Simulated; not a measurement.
**interstitial H in Ge: molecular dynamics**

Purpose: to see whether the interstitial stays in its void or moves on. The start is relaxed first. Runs: 130 steps of 0.5 fs at constant energy, with velocities drawn for 3000 K; 230 steps of 0.5 fs under a Langevin thermostat at 2100 K. The host cell (diamond) has 16 atoms; the extra atom is the last.

Method: DFT PBE, plane waves, PAW, scalar-relativistic, no spin polarisation.

### Step 1. The structure to begin with

The cell holds 17 atoms (Ge16H): a = 8.004 Å, b = 8.004 Å, c = 8.004 Å, α = 60.00°, β = 60.00°, γ = 60.00°.

The coordinates stand in the first input below.

### Step 2. Relaxing the start

The input, input.yaml:

```yaml
accuracy: low
crystal:
  lattice:
    - [0.0, 5.66, 5.66]
    - [5.66, 0.0, 5.66]
    - [5.66, 5.66, 0.0]
  atoms:
    - { symbol: Ge, position: [0.0, 0.0, 0.0] }
    - { symbol: Ge, position: [0.125, 0.125, 0.125] }
    - { symbol: Ge, position: [0.0, 0.0, 0.5] }
    - { symbol: Ge, position: [0.125, 0.125, 0.625] }
    - { symbol: Ge, position: [0.0, 0.5, 0.0] }
    - { symbol: Ge, position: [0.125, 0.625, 0.125] }
    - { symbol: Ge, position: [0.0, 0.5, 0.5] }
    - { symbol: Ge, position: [0.125, 0.625, 0.625] }
    - { symbol: Ge, position: [0.5, 0.0, 0.0] }
    - { symbol: Ge, position: [0.625, 0.125, 0.125] }
    - { symbol: Ge, position: [0.5, 0.0, 0.5] }
    - { symbol: Ge, position: [0.625, 0.125, 0.625] }
    - { symbol: Ge, position: [0.5, 0.5, 0.0] }
    - { symbol: Ge, position: [0.625, 0.625, 0.125] }
    - { symbol: Ge, position: [0.5, 0.5, 0.5] }
    - { symbol: Ge, position: [0.625, 0.625, 0.625] }
    - { symbol: H, position: [0.8041385, 0.8110942, 0.5646507] }
basis:
  ecutwfc: 420.0
kpoints:
  mp_grid: { grid: [3, 3, 3] }
hamiltonian:
  xc: pbe
scf:
  occupations: { method: fermi_dirac, width: 0.05 }
  lower_state_search: "off"
relax:
  f_tol: 0.08
  max_steps: 25
  adjacent_minimum: "off"
output:
  write_density: true
  write_potential: true
  elf: true
  volumetric_format: npy
```

Started as:

```console
$ dft run input.yaml --threads 4 --pin off --max-ram 10240MiB --backend cpu --events-out ev --progress --plain --runs-dir out
```

Output, cut to the lines that bear on the results:

```text
Warning: RAYON_NUM_THREADS=4 ignored (pool sized by the plan → 4); use --threads N
[...]
Pseudopotentials: kind: paw
Pseudopotential: Ge, paw, valence charge 14, recommended cutoff 420 eV (normal), Ge.paw
Pseudopotential: H, paw, valence charge 1, recommended cutoff 420 eV (normal), H.paw
Functional definition: PBE
[...]
Crystal: 17 atoms, lattice volume = 362.643 Å³
Basis set: ecut = 420 eV, 7119 PW (Γ), exchange–correlation on 108×108×108 points (8 copies of the dense FFT grid, shifted against one another)
Bands: 135, of which v1, the nominal top of the filled ones, is band 113 counted from 1 (112 counted from 0)
Symmetry: 1 space group operations
Space group: P1 (ITA 1), of the structure as read, at distance tolerance 7.1e-5 Å
[...]
relax step  13: F+E_penalty+E_count = -68733.42255816 eV  Δ(F+E_penalty+E_count) = -4.570e-2 eV  max|allowed force component| = 1.509e-1 eV/Å  Δτ_max = 0.2000 Å  (7 SCF iters, dr2 threshold 5.34e-5 eV, accepted)
[...]
relax step  15: F+E_penalty+E_count = -68733.44840967 eV  Δ(F+E_penalty+E_count) = -1.597e-2 eV  max|allowed force component| = 5.318e-2 eV/Å  Δτ_max = 0.0822 Å  (7 SCF iters, dr2 threshold 8.83e-6 eV, accepted)
[...]
relax step  16: F+E_penalty+E_count = -68733.44841047 eV  Δ(F+E_penalty+E_count) = -7.976e-7 eV  max|allowed force component| = 5.314e-2 eV/Å  Δτ_max = 0.0000 Å  (4 SCF iters, accepted)
NSCF: frozen V_eff on 14 k-points
[...]
Free energy (F): -68733.448410 eV
[...]
E sigma→0 (E₀):  -68733.427415 eV
Entropy (-TS):   -0.041990 eV (-2.470 meV/atom)
Fermi energy:    8.400429 eV
[...]
```

### Step 3. More of the same log: start relaxed

The log, continued:

```text
  E_vxc        = -1046.572721  (∫ρ·V_xc dr)
  E_paw        = -32317.167156  (= ΣΔE_a)
  E_vpaw       = -5005.175802  (= ΣTr[D̂ρ^β])
  E_aug_tail   = 0.004166  (compensation charges beyond the density's cutoff)
  E_ewald      = -21582.423186
  E_smearing   = -0.041990  (= −TS)
  E_closure    = -0.000000  (closes the sum)
  Σ components = -68733.448410   (vs F -68733.448410, Δ=0.00e0)
--- Forces (eV/Å), atoms counted from 1 ---
  atom   1  Ge    -0.00489562    -0.00711429    -0.00185580
  atom   2  Ge     0.01072662     0.01068108     0.00233587
  atom   3  Ge    -0.00131701    -0.00226600     0.00527192
  atom   4  Ge    -0.00816919    -0.00307651     0.01168392
  atom   5  Ge     0.00352660    -0.00053850    -0.00152564
  atom   6  Ge    -0.01381239     0.00687474    -0.01165000
  atom   7  Ge     0.04294489    -0.01755182    -0.02721772
  atom   8  Ge    -0.01555245    -0.00077053     0.00643151
  atom   9  Ge     0.00503343    -0.00001549    -0.00010652
  atom  10  Ge     0.01295065    -0.00712933    -0.01105132
  atom  11  Ge    -0.02233366     0.04556187    -0.02305530
  atom  12  Ge     0.00060132    -0.01105834     0.00319347
  atom  13  Ge    -0.02453302    -0.01829435     0.05313658
  atom  14  Ge     0.00233722     0.00052141    -0.01110252
  atom  15  Ge    -0.00639513    -0.00937929    -0.01217542
  atom  16  Ge     0.01938427     0.01669675     0.01140594
  atom  17  H     -0.00046958    -0.00311130     0.00626705
  max |Σ_I F_I| component: 3.01e-5 eV/Å
--- Band table (eV; the first three rows and the last of 14) ---
  k-point 0: bands = ["-16.2991", "-16.2986", "-16.2905", "-16.2887", "-16.2813", "-16.2809", "-16.2696", "-16.2690", "-16.2582", "-16.2485", "-16.2480", "-16.2328", "-16.2279", "-16.2274", "-16.2274", "-16.2172", "-16.2158", "-16.2158", "-16.2010", "-16.2009", "-16.2003", "-16.1946", "-16.1943", "-16.1733", "-16.1731", "-16.1625", "-16.1612", "-16.1576", "-16.1574", "-16.1521", "-16.1518", "-16.1389", "-16.1219", "-16.1217", "-16.1078", "-16.1078", "-16.0910", "-16.0802", "-16.0795", "-16.0711", "-16.0709", "-16.0513", "-16.0511", "-16.0429", "-16.0397", "-16.0395", "-16.0353", "-16.0352", "-16.0314", "-16.0236", "-16.0178", "-16.0177", "-16.0113", "-15.9992", "-15.9984", "-15.9982", "-15.9907", "-15.9906", "-15.9886", "-15.9845", "-15.9844", "-15.9598", "-15.9595", "-15.9513", "-15.9441", "-15.9404", "-15.9403", "-15.9402", "-15.9400", "-15.9213", "-15.9198", "-15.9055", "-15.9054", "-15.8654", "-15.8652", "-15.8509", "-15.8509", "-15.8444", "-15.8134", "-15.8133", "-4.2244", "-2.1224", "-2.0984", "-2.0970", "-2.0578", "-0.6269", "-0.3146", "-0.3130", "-0.2760", "-0.2756", "-0.0957", "0.5407", "1.0136", "1.0142", "1.2435", "5.1144", "5.4572", "5.4574", "5.5253", "5.5956", "5.5966", "5.8294", "7.0971", "7.0979", "7.1720", "7.1986", "7.1998", "7.2899", "7.2923", "7.5384", "8.4671", "8.4694", "8.6025", "8.7334", "8.7613", "8.7619", "8.8167", "8.9238", "9.2966", "9.2988", "9.3648", "9.4860", "9.4899", "11.0390", "11.2414", "11.2422", "11.8444", "12.1728", "12.1736", "12.2711", "12.2721", "12.3859", "12.5282", "12.5289", "12.9224"]
  k-point 1: bands = ["-16.3081", "-16.3045", "-16.2963", "-16.2939", "-16.2837", "-16.2835", "-16.2703", "-16.2696", "-16.2640", "-16.2563", "-16.2536", "-16.2377", "-16.2372", "-16.2314", "-16.2211", "-16.2179", "-16.2138", "-16.2039", "-16.2004", "-16.1935", "-16.1862", "-16.1785", "-16.1744", "-16.1721", "-16.1682", "-16.1606", "-16.1560", "-16.1462", "-16.1459", "-16.1401", "-16.1347", "-16.1302", "-16.1226", "-16.1170", "-16.1030", "-16.0973", "-16.0933", "-16.0853", "-16.0839", "-16.0784", "-16.0707", "-16.0690", "-16.0616", "-16.0608", "-16.0521", "-16.0500", "-16.0390", "-16.0370", "-16.0319", "-16.0271", "-16.0264", "-16.0223", "-16.0168", "-16.0097", "-16.0042", "-16.0017", "-15.9980", "-15.9974", "-15.9817", "-15.9816", "-15.9764", "-15.9613", "-15.9565", "-15.9505", "-15.9471", "-15.9422", "-15.9390", "-15.9363", "-15.9295", "-15.9219", "-15.9202", "-15.9063", "-15.9024", "-15.8633", "-15.8616", "-15.8500", "-15.8479", "-15.8413", "-15.8130", "-15.8103", "-3.8884", "-2.9449", "-1.9972", "-1.9230", "-1.8873", "-1.4118", "-1.3332", "-1.2060", "0.5434", "0.9046", "0.9352", "1.0734", "1.2115", "1.4851", "2.3695", "4.0831", "4.8329", "4.8547", "5.1534", "5.4129", "5.4588", "5.5325", "5.8286", "5.8980", "5.9149", "6.5752", "6.6131", "6.7290", "7.0474", "7.3841", "7.6579", "8.0105", "8.4158", "9.0406", "9.4629", "9.6933", "9.7092", "9.9639", "10.1868", "10.2441", "10.6356", "11.1886", "11.2151", "11.7950", "11.9197", "12.0510", "12.2509", "12.3303", "12.4842", "12.4965", "12.6921", "13.2334", "13.4563", "13.5920", "13.7848"]
  k-point 2: bands = ["-16.3087", "-16.3042", "-16.2965", "-16.2938", "-16.2834", "-16.2831", "-16.2701", "-16.2698", "-16.2643", "-16.2561", "-16.2539", "-16.2374", "-16.2370", "-16.2315", "-16.2212", "-16.2177", "-16.2138", "-16.2038", "-16.2003", "-16.1934", "-16.1862", "-16.1788", "-16.1745", "-16.1721", "-16.1683", "-16.1607", "-16.1559", "-16.1460", "-16.1458", "-16.1404", "-16.1346", "-16.1303", "-16.1227", "-16.1169", "-16.1031", "-16.0972", "-16.0933", "-16.0853", "-16.0839", "-16.0785", "-16.0707", "-16.0691", "-16.0617", "-16.0607", "-16.0520", "-16.0500", "-16.0389", "-16.0368", "-16.0318", "-16.0270", "-16.0262", "-16.0224", "-16.0169", "-16.0098", "-16.0042", "-16.0016", "-15.9980", "-15.9974", "-15.9815", "-15.9815", "-15.9764", "-15.9617", "-15.9563", "-15.9504", "-15.9472", "-15.9421", "-15.9390", "-15.9362", "-15.9296", "-15.9220", "-15.9203", "-15.9062", "-15.9025", "-15.8632", "-15.8617", "-15.8500", "-15.8479", "-15.8413", "-15.8131", "-15.8102", "-3.8884", "-2.9452", "-1.9965", "-1.9220", "-1.8884", "-1.4114", "-1.3324", "-1.2068", "0.5408", "0.9053", "0.9348", "1.0739", "1.2110", "1.4854", "2.3699", "4.0875", "4.8330", "4.8538", "5.1511", "5.4135", "5.4595", "5.5325", "5.8278", "5.8995", "5.9145", "6.5747", "6.6130", "6.7290", "7.0440", "7.3846", "7.6570", "8.0116", "8.4148", "9.0401", "9.4635", "9.6928", "9.7088", "9.9641", "10.1868", "10.2429", "10.6405", "11.1876", "11.2158", "11.7939", "11.9185", "12.0560", "12.2507", "12.3294", "12.4851", "12.4964", "12.6931", "13.2332", "13.4558", "13.5925", "13.7815"]
  k-point 13: bands = ["-16.3105", "-16.3064", "-16.3001", "-16.2967", "-16.2885", "-16.2874", "-16.2742", "-16.2734", "-16.2661", "-16.2574", "-16.2567", "-16.2392", "-16.2384", "-16.2334", "-16.2237", "-16.2145", "-16.2038", "-16.2021", "-16.1960", "-16.1857", "-16.1777", "-16.1737", "-16.1661", "-16.1659", "-16.1611", "-16.1514", "-16.1445", "-16.1439", "-16.1359", "-16.1278", "-16.1262", "-16.1252", "-16.1180", "-16.1152", "-16.1053", "-16.1044", "-16.0998", "-16.0952", "-16.0865", "-16.0802", "-16.0798", "-16.0742", "-16.0733", "-16.0684", "-16.0657", "-16.0516", "-16.0508", "-16.0445", "-16.0396", "-16.0290", "-16.0269", "-16.0232", "-16.0210", "-16.0117", "-16.0089", "-16.0013", "-16.0007", "-15.9927", "-15.9866", "-15.9774", "-15.9710", "-15.9551", "-15.9531", "-15.9453", "-15.9435", "-15.9383", "-15.9370", "-15.9310", "-15.9307", "-15.9245", "-15.9194", "-15.9060", "-15.9051", "-15.8646", "-15.8637", "-15.8481", "-15.8457", "-15.8390", "-15.8128", "-15.8104", "-3.3782", "-3.0766", "-2.9004", "-2.0782", "-2.0625", "-1.2552", "-1.1961", "-1.0734", "0.5607", "0.7349", "0.8390", "1.6457", "1.8211", "2.9256", "3.2319", "3.5729", "4.0994", "4.3190", "4.4335", "4.7473", "4.9733", "5.4889", "5.7439", "5.8940", "6.0656", "6.1460", "6.2460", "6.3002", "6.3913", "6.6713", "6.7561", "7.8931", "8.3653", "10.0562", "10.2919", "10.4308", "10.6687", "11.3362", "11.4043", "11.5698", "11.6189", "11.6630", "11.7322", "11.7655", "11.8437", "12.1136", "12.2396", "12.2625", "12.7499", "12.9550", "13.1668", "13.5063", "13.6122", "13.8119", "13.9201"]
--- Relaxed structure (16 steps of the walk, 16 accepted, 0 SCFs on fresh bases) ---
  F+E_penalty+E_count = -68733.44841047 eV   max|allowed force component| = 5.314e-2 eV/Å
  atoms:
    - { symbol: Ge, position: [0.0012713085953880458, 0.0019572502462299546, -0.01321541614775999] }
    - { symbol: Ge, position: [0.12693990061845073, 0.12686538488529786, 0.11236062187985921] }
    - { symbol: Ge, position: [-0.00434560768030304, -0.0039779310470698685, 0.48738151671314095] }
    - { symbol: Ge, position: [0.12162155733246498, 0.12259411672796021, 0.6111195881744137] }
    - { symbol: Ge, position: [-0.0041410888744845, 0.5017553298007301, -0.018248605863449285] }
    - { symbol: Ge, position: [0.1214849018232409, 0.6264089941162339, 0.10777380878469989] }
    - { symbol: Ge, position: [0.020463149636282346, 0.4941238572271376, 0.4791470733023322] }
    - { symbol: Ge, position: [0.1458073736593712, 0.6209834054717867, 0.6067611260932166] }
    - { symbol: Ge, position: [0.5018539182460365, -0.00433647229663589, -0.018640158854528632] }
    - { symbol: Ge, position: [0.6256919699313034, 0.1219870053479134, 0.10749461977880115] }
    - { symbol: Ge, position: [0.4931959951205896, 0.021054014023405843, 0.47898324934814474] }
    - { symbol: Ge, position: [0.6205862571266174, 0.14615226022089894, 0.6063347410424799] }
    - { symbol: Ge, position: [0.49286954205643063, 0.4934217712665179, 0.006522219282283803] }
    - { symbol: Ge, position: [0.6207350328953485, 0.6205858769992147, 0.13142370418690308] }
    - { symbol: Ge, position: [0.5195400973555139, 0.5197603055240315, 0.5049965500764068] }
    - { symbol: Ge, position: [0.6583196349337672, 0.6589913381085739, 0.6444690288505383] }
    - { symbol: H, position: [0.7422445572239817, 0.742767693377772, 0.7299870333525174] }
```

It took 2.9 min on 4 threads of Intel Xeon Platinum 8488C (Sapphire Rapids), shared host; peak memory 1.7 GiB.

Step by step:

| step | energy from step 1 (eV/cell) | largest force component (eV/Å) |
| --- | --- | --- |
| 1 | 0.0000 | 0.0744 |
| 2 | 0.0000 | 0.0746 |
| 3 | -0.0022 | 0.0118 |
| 4 | -0.0024 | 0.0115 |
| 5 | -0.0030 | 0.0184 |
| 6 | -0.0047 | 0.0329 |
| 7 | -0.0099 | 0.0577 |
| 8 | -0.0239 | 0.0941 |
| 9 | -0.0520 | 0.1199 |
| 10 | -0.0763 | 0.1364 |
| 11 | -0.1182 | 0.1900 |
| 12 | -0.1596 | 0.2310 |
| 13 | -0.2053 | 0.1509 |
| 14 | -0.2152 | 0.1439 |
| 15 | -0.2312 | 0.0532 |
| 16 | -0.2312 | 0.0531 |

Step 1 is the start. Steps 2, 16 solve the same geometry again.

Largest move: H17, 1.09 Å.

### Step 4. Run 1

130 steps of 0.5 fs at constant energy, with velocities drawn for 3000 K, from the relaxed start.

The input, input.yaml:

```yaml
accuracy: low
crystal:
  lattice:
    - [0.0, 5.66, 5.66]
    - [5.66, 0.0, 5.66]
    - [5.66, 5.66, 0.0]
  atoms:
    - { symbol: Ge, position: [0.00127131, 0.00195725, -0.01321542] }
    - { symbol: Ge, position: [0.1269399, 0.12686538, 0.11236062] }
    - { symbol: Ge, position: [-0.00434561, -0.00397793, 0.48738152] }
    - { symbol: Ge, position: [0.12162156, 0.12259412, 0.61111959] }
    - { symbol: Ge, position: [-0.00414109, 0.50175533, -0.01824861] }
    - { symbol: Ge, position: [0.1214849, 0.62640899, 0.10777381] }
    - { symbol: Ge, position: [0.02046315, 0.49412386, 0.47914707] }
    - { symbol: Ge, position: [0.14580737, 0.62098341, 0.60676113] }
    - { symbol: Ge, position: [0.50185392, -0.00433647, -0.01864016] }
    - { symbol: Ge, position: [0.62569197, 0.12198701, 0.10749462] }
    - { symbol: Ge, position: [0.493196, 0.02105401, 0.47898325] }
    - { symbol: Ge, position: [0.62058626, 0.14615226, 0.60633474] }
    - { symbol: Ge, position: [0.49286954, 0.49342177, 0.00652222] }
    - { symbol: Ge, position: [0.62073503, 0.62058588, 0.1314237] }
    - { symbol: Ge, position: [0.5195401, 0.51976031, 0.50499655] }
    - { symbol: Ge, position: [0.65831963, 0.65899134, 0.64446903] }
    - { symbol: H, position: [0.74224456, 0.74276769, 0.72998703] }
basis:
  ecutwfc: 420.0
kpoints:
  mp_grid: { grid: [3, 3, 3] }
hamiltonian:
  xc: pbe
scf:
  occupations: { method: fermi_dirac, width: 0.05 }
  lower_state_search: "off"
md:
  timestep: 0.5
  n_steps: 130
  ensemble: nve
  temperature: 3000.0
  initial_velocities: maxwell_boltzmann
  seed: 957206
```

Started as:

```console
$ dft run input.yaml --threads 4 --pin off --max-ram 10240MiB --backend cpu --events-out ev --progress --plain --runs-dir out
```

Output, cut to the lines that bear on the results:

```text
Warning: md: disabling space-group detection — thermal motion breaks the input geometry's symmetry, so no spatial operation reduces the k-mesh or symmetrises the density; time reversal is kept, so that k and −k are solved as one point where they differ and the mesh holds both, and exact [...]
Warning: RAYON_NUM_THREADS=4 ignored (pool sized by the plan → 4); use --threads N
[...]
[... 3 set-up lines as earlier in the session ...]
[...]
md step    20: t =    10.00 fs  T =  2522.7 K  F+E_penalty+E_count = -68732.46025443 eV  E_kin = 5.217426 eV  conserved = -68727.24282854 eV  (9 SCF iters)
[...]
md step    30: t =    15.00 fs  T =  1960.0 K  F+E_penalty+E_count = -68731.29577477 eV  E_kin = 4.053581 eV  conserved = -68727.24219389 eV  (8 SCF iters)
[...]
md step    40: t =    20.00 fs  T =  1466.9 K  F+E_penalty+E_count = -68730.27584465 eV  E_kin = 3.033744 eV  conserved = -68727.24210073 eV  (6 SCF iters)
md step    41: t =    20.50 fs  T =  1425.1 K  F+E_penalty+E_count = -68730.18938575 eV  E_kin = 2.947294 eV  conserved = -68727.24209141 eV  (3 SCF iters)
```

### Step 5. The output, continued: dynamics from the start

Output, continued, cut to the lines that bear on the results:

```text
md step    42: t =    21.00 fs  T =  1385.0 K  F+E_penalty+E_count = -68730.10638195 eV  E_kin = 2.864299 eV  conserved = -68727.24208290 eV  (3 SCF iters)
[...]
md step    62: t =    31.00 fs  T =   983.9 K  F+E_penalty+E_count = -68729.27692324 eV  E_kin = 2.034921 eV  conserved = -68727.24200227 eV  (3 SCF iters)
[...]
  atom   4  Ge    -0.47663228     0.44874307    -1.07418966
  atom   5  Ge     1.16528410     0.02823419     0.55790223
  atom   6  Ge    -0.64960533    -0.64954550     0.38965775
  atom   7  Ge     1.92924818     0.54173746     0.31465097
  atom   8  Ge    -1.19827501    -0.34864163     0.00363457
[...]
--- MD trajectory: 130 steps, t = 0.0 → 65.0 fs ---
  final state: T = 1891.2 K   F+E_penalty+E_count = -68731.15413988 eV   E_kin = 3.911266 eV
  conserved energy: peak-to-peak 3.497e-3 eV (2.057e-4 eV/atom) over 65.0 fs
```

It took 15 min on 4 threads of Intel Xeon Platinum 8488C (Sapphire Rapids), shared host; peak memory 1.8 GiB.

(Part 1 of 3 ends here.)
